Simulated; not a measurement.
**YbIr2Si2 (I4/mmm): energies of magnetic orders**

Which of a few magnetic orders of YbIr2Si2 (I4/mmm) is lowest at one geometry?

Computed with an electronic-structure code (DFT PBE+U (U_eff = 6 eV on Yb 4f), scalar-relativistic, plane waves, PAW, unless a step's input says otherwise).

## Step 1: Starting point

Symmetry: I4/mmm, No. 139, tetragonal system. Conventional cell: a = 4.099 Å, b = 4.099 Å, c = 10.064 Å, α = 90.00°, β = 90.00°, γ = 90.00°. Yb (site symmetry 4/mmm) is surrounded by 8 Si at 3.16 Å and 8 Ir at 3.25 Å. Around Si (site symmetry 4mm) lie 4 Ir at 2.41 Å and 1 Si at 2.51 Å and 4 Yb at 3.16 Å. Ir (site symmetry -4m2) has 4 Si at 2.41 Å as nearest neighbours.

Structure file:

```
Yb Si Ir
1.0
    -2.04959    2.04959    5.03204
     2.04959   -2.04959    5.03204
     2.04959    2.04959   -5.03204
Yb Si Ir
1 2 2
Cartesian
  0.0000 0.0000 0.0000
  0.0000 0.0000 3.7765
  0.0000 0.0000 6.2875
  0.0000 2.0496 2.5160
  2.0496 0.0000 2.5160
```

An earlier run at PBE+U (U_eff = 6 eV on Yb 4f) left this cell at 16.911 Å³/atom and 0.00 GPa (6×6×6 mesh).

## Step 2: Coarse mesh, to find the state of the open shells

The input, input.yaml:

```yaml
crystal:
  lattice:
    - [-2.0495883232, 2.0495883232, 5.0320393754]
    - [2.0495883232, -2.0495883232, 5.0320393754]
    - [2.0495883232, 2.0495883232, -5.0320393754]
  atoms:
    - { symbol: Yb, position: [0.0, 0.0, 0.0], spin: 1.0 }
    - { symbol: Si, position: [0.3752501117, 0.3752501117, 0.0] }
    - { symbol: Si, position: [0.6247498883, 0.6247498883, 0.0] }
    - { symbol: Ir, position: [0.75, 0.25, 0.5], spin: -1.0 }
    - { symbol: Ir, position: [0.25, 0.75, 0.5], spin: -1.0 }
basis:
  ecutwfc: 300
  ecutrho_ratio: 4
kpoints:
  mp_grid: { grid: [5, 5, 5] }
hamiltonian:
  xc: pbe
  hubbard: { sites: [{ species: Yb, l: f, u_eff: 6.0 }] }
scf:
  occupations: { method: gaussian, width: 0.05 }
output:
  forces: true
  stress: true
  eigenvalues: true
  populations: true
  hubbard: { sites: [{ species: Yb, l: f }] }
magnetization:
  spin_polarized: true
```

Run with:

```console
dft run input.yaml --threads 2 --pin off --max-ram 5120MiB --backend cpu --events-out ev --progress --plain --runs-dir out
```

The program printed, cut to the lines that bear on the results:

```text
Warning: basis.ecutwfc = 300 eV is below the records' recommended 420 eV, and the density's cutoff is lower with it unless basis.ecutrho_ratio is high enough to keep the records' density cutoff: compare with a run at a higher cutoff
Warning: basis.ecutrho_ratio = 4 (ecutrho = 1200 eV) is below the records' recommended 1680 eV
Warning: where an SCF of this run starts from atoms to list the orders of its open shells and the search before its SCF finds no orbital order (open_shell_order_search_failed says so), Yb (site 0, from 0) starts with 0.44 μB on its 4f shell and 0.44 μB on its 5d shell, in the place of the [...]
Warning: RAYON_NUM_THREADS=2 ignored (pool sized by the plan → 2); use --threads N
[...]
Yb: projections on atomic orbitals take those of the free atom [Kr 4d10] 4f14 5s2 5p6 5d0 6s2, of charge +0.00 (hamiltonian.pseudopotentials.projection_atoms); the dataset's partial waves leave at most 1.5e-4 of an orbital's norm unspanned inside its sphere
Si: projections on atomic orbitals take those of the free atom [Ne] 3s2 3p2, of charge +0.00 (hamiltonian.pseudopotentials.projection_atoms); the dataset's partial waves leave at most 6.1e-8 of an orbital's norm unspanned inside its sphere
Ir: projections on atomic orbitals take those of the free atom [Kr 4d10 4f14] 5s2 5p6 5d7 6s2, of charge +0.00 (hamiltonian.pseudopotentials.projection_atoms); the dataset's partial waves leave at most 8.4e-5 of an orbital's norm unspanned inside its sphere
[...]
Pseudopotentials: kind: paw
Pseudopotential: Yb, paw, valence charge 24, recommended cutoff 420 eV (normal), Yb.paw
Pseudopotential: Si, paw, valence charge 4, recommended cutoff 420 eV (normal), Si.paw
Pseudopotential: Ir, paw, valence charge 17, recommended cutoff 420 eV (normal), Ir.paw
Functional definition: PBE
[...]
Crystal: 5 atoms, lattice volume = 84.555 Å³
[...]
WARN: the starting moments were not kept: the SCF closed with an absolute magnetisation of 2.5e-5 μB, where they sum to 2 μB in size (2 sites). That is at most 0.1 of that sum. Measured as dr2_m measures the in/out step, that magnetisation stands 3.1e-11 eV from none, at or under the [...]
Magnetization: -0.0000 μB (33.0000 up, 33.0000 down)
Absolute magnetization: 0.0000 μB (∫|ρ↑−ρ↓|, with the PAW one-centre terms)
Spin contamination: 0.0000 ħ² per cell (⟨S²⟩ above its minimum at these occupations)
Per-site moments (μB) at R_I (Å): [(-3.2811272760121597e-6, 1.3029964509891576), (-1.0932772368772307e-6, 0.9925525405679255), (-1.0932772370679129e-6, 0.9925525405679255), (-3.2784954499088934e-6, 0.9925525405679255), (-3.2784954498629927e-6, 0.9925525405679255)]
Free energy (F): -38941.136368 eV
[...]
E sigma→0 (E₀):  -38941.133124 eV
Entropy (-TS):   -0.006487 eV (-1.297 meV/atom)
Fermi energy:    16.329891 eV
[...]
--- Forces (eV/Å), atoms counted from 1 ---
  atom   1  Yb     0.00000000     0.00000000    -0.00000000
  atom   2  Si     0.00000000     0.00000000    -0.06715490
  atom   3  Si     0.00000000     0.00000000     0.06715490
  atom   4  Ir     0.00000000    -0.00000000     0.00000000
  atom   5  Ir     0.00000000     0.00000000     0.00000000
[...]
--- Stress (GPa, compression-positive) ---
        0.185559       0.000000       0.000000
        0.000000       0.185559       0.000000
       -0.000000       0.000000      -0.522726
  P = ⅓ Tr σ = -0.0505 GPa (-0.505 kbar)
--- Band table (eV; the first three rows and the last of 36) ---
[...]
Occupation matrices written to <dir>
--- Löwdin populations: 5 sites ---
  site symbol       q [e]    m [muB]
     0     Yb     24.2690    -0.0000
     1     Si      4.0239    -0.0000
     2     Si      4.0239    -0.0000
     3     Ir     16.6127    -0.0000
     4     Ir     16.6127    -0.0000
  spilling = 0.006936 (of n_electrons = 66.000000)
--- Occupation matrices: 1 shell (run DFT+U table (all-electron-ortho-atomic); ε = 3.24e-5) ---
  Yb0 f_4F: site group D4h (4/mmm)
  Yb0 f_4F up     Tr n = 6.9547  λ = 0.989 0.989 0.989 0.996 0.997 0.997 0.997  [z(x2-y2) 1.00 B2u(1.00) | 2× xz2 0.27 Eu(1.00) | xyz 1.00 B1u(1.00) | 3× z3 0.33 Eu(0.67)]
  Yb0 f_4F dn     Tr n = 6.9547  λ = 0.989 0.989 0.989 0.996 0.997 0.997 0.997  [z(x2-y2) 1.00 B2u(1.00) | 2× xz2 0.27 Eu(1.00) | xyz 1.00 B1u(1.00) | 3× z3 0.33 Eu(0.67)]
  Tr n, λ and their labels are of the run-group-symmetrised matrices; stabiliser: 32 of 32 elements of G0×{1,Θ} (closed), max defect 5.4e-7 at τ = 6.9e-6
```

Run time: 33 s. Hardware: 2 threads of Intel Xeon Platinum 8488C (Sapphire Rapids), shared host; peak memory 0.48 GiB.

Read off: volume 16.911 Å³/atom, pressure -0.05 GPa, metallic, no moment left.

## Step 3: Ferrimagnetic, in the cell as typed

Edit input.yaml of step 2 so:

```diff
@@ -15,3 +15,3 @@
 kpoints:
-  mp_grid: { grid: [5, 5, 5] }
+  mp_grid: { grid: [6, 6, 6] }
 hamiltonian:
@@ -21,2 +21,3 @@
   occupations: { method: gaussian, width: 0.05 }
+  lower_state_search: "off"
 output:
@@ -29 +30,7 @@
   spin_polarized: true
+checkpoint:
+  read: start.run
+  write: ck
+  compress: false
+  write_wavefunctions: false
+  write_every: 100000
```

start.run holds the state that an earlier run reached from these same starting moments.

Run with:

```console
dft run input.yaml --threads 2 --pin off --max-ram 5120MiB --backend cpu --events-out ev --progress --plain --runs-dir out
```

The program printed, cut to the lines that bear on the results:

```text
Warning: basis.ecutwfc = 300 eV is below the records' recommended 420 eV, and the density's cutoff is lower with it unless basis.ecutrho_ratio is high enough to keep the records' density cutoff: compare with a run at a higher cutoff
Warning: basis.ecutrho_ratio = 4 (ecutrho = 1200 eV) is below the records' recommended 1680 eV
Warning: RAYON_NUM_THREADS=2 ignored (pool sized by the plan → 2); use --threads N
[...]
Yb: projections on atomic orbitals take those of the free atom [Kr 4d10] 4f14 5s2 5p6 5d0 6s2, of charge +0.00 (hamiltonian.pseudopotentials.projection_atoms); the dataset's partial waves leave at most 1.5e-4 of an orbital's norm unspanned inside its sphere
Si: projections on atomic orbitals take those of the free atom [Ne] 3s2 3p2, of charge +0.00 (hamiltonian.pseudopotentials.projection_atoms); the dataset's partial waves leave at most 6.1e-8 of an orbital's norm unspanned inside its sphere
Ir: projections on atomic orbitals take those of the free atom [Kr 4d10 4f14] 5s2 5p6 5d7 6s2, of charge +0.00 (hamiltonian.pseudopotentials.projection_atoms); the dataset's partial waves leave at most 8.4e-5 of an orbital's norm unspanned inside its sphere
[...]
[... 1 set-up line as earlier in the session ...]
[...]
WARN: the starting moments were not kept: the SCF closed with an absolute magnetisation of 1.6e-7 μB, where they sum to 3 μB in size (3 sites). That is at most 0.1 of that sum. Measured as dr2_m measures the in/out step, that magnetisation stands 1.4e-15 eV from none, at or under the [...]
  atom   3  Si     0.00000000    -0.00000000     0.00006246
  atom   4  Ir     0.00000000     0.00000000     0.00000000
  atom   5  Ir     0.00000000     0.00000000     0.00000000
[...]
--- Stress (GPa, compression-positive) ---
       -0.030397       0.000000       0.000000
        0.000000      -0.030397       0.000000
        0.000000       0.000000       0.061697
  P = ⅓ Tr σ = 0.0003 GPa (0.003 kbar)
--- Band table (eV; the first three rows and the last of 60) ---
[...]
Occupation matrices written to <dir>
--- Löwdin populations: 5 sites ---
  site symbol       q [e]    m [muB]
     0     Yb     24.2773     0.0000
     1     Si      4.0206    -0.0000
     2     Si      4.0206    -0.0000
     3     Ir     16.6134     0.0000
     4     Ir     16.6134     0.0000
  spilling = 0.006889 (of n_electrons = 66.000000)
--- Occupation matrices: 1 shell (run DFT+U table (all-electron-ortho-atomic); ε = 3.68e-4) ---
  Yb0 f_4F: site group D4h (4/mmm)
  Yb0 f_4F up     Tr n = 6.9557  λ = 0.989 0.990 0.990 0.996 0.997 0.997 0.997  [z(x2-y2) 1.00 B2u(1.00) | 2× xz2 0.27 Eu(1.00) | xyz 1.00 B1u(1.00) | 3× z3 0.33 Eu(0.67)]
  Yb0 f_4F dn     Tr n = 6.9557  λ = 0.989 0.990 0.990 0.996 0.997 0.997 0.997  [z(x2-y2) 1.00 B2u(1.00) | 2× xz2 0.27 Eu(1.00) | xyz 1.00 B1u(1.00) | 3× z3 0.33 Eu(0.67)]
  Tr n, λ and their labels are of the run-group-symmetrised matrices; stabiliser: 32 of 32 elements of G0×{1,Θ} (closed), max defect 7.5e-10 at τ = 7.8e-5
```

Run time: 4.6 s. Hardware: 2 threads of Intel Xeon Platinum 8488C (Sapphire Rapids), shared host; peak memory 0.56 GiB.

This gives: volume 16.911 Å³/atom, pressure 0.00 GPa, metallic, no moment left.


[end of part 1 of 2]
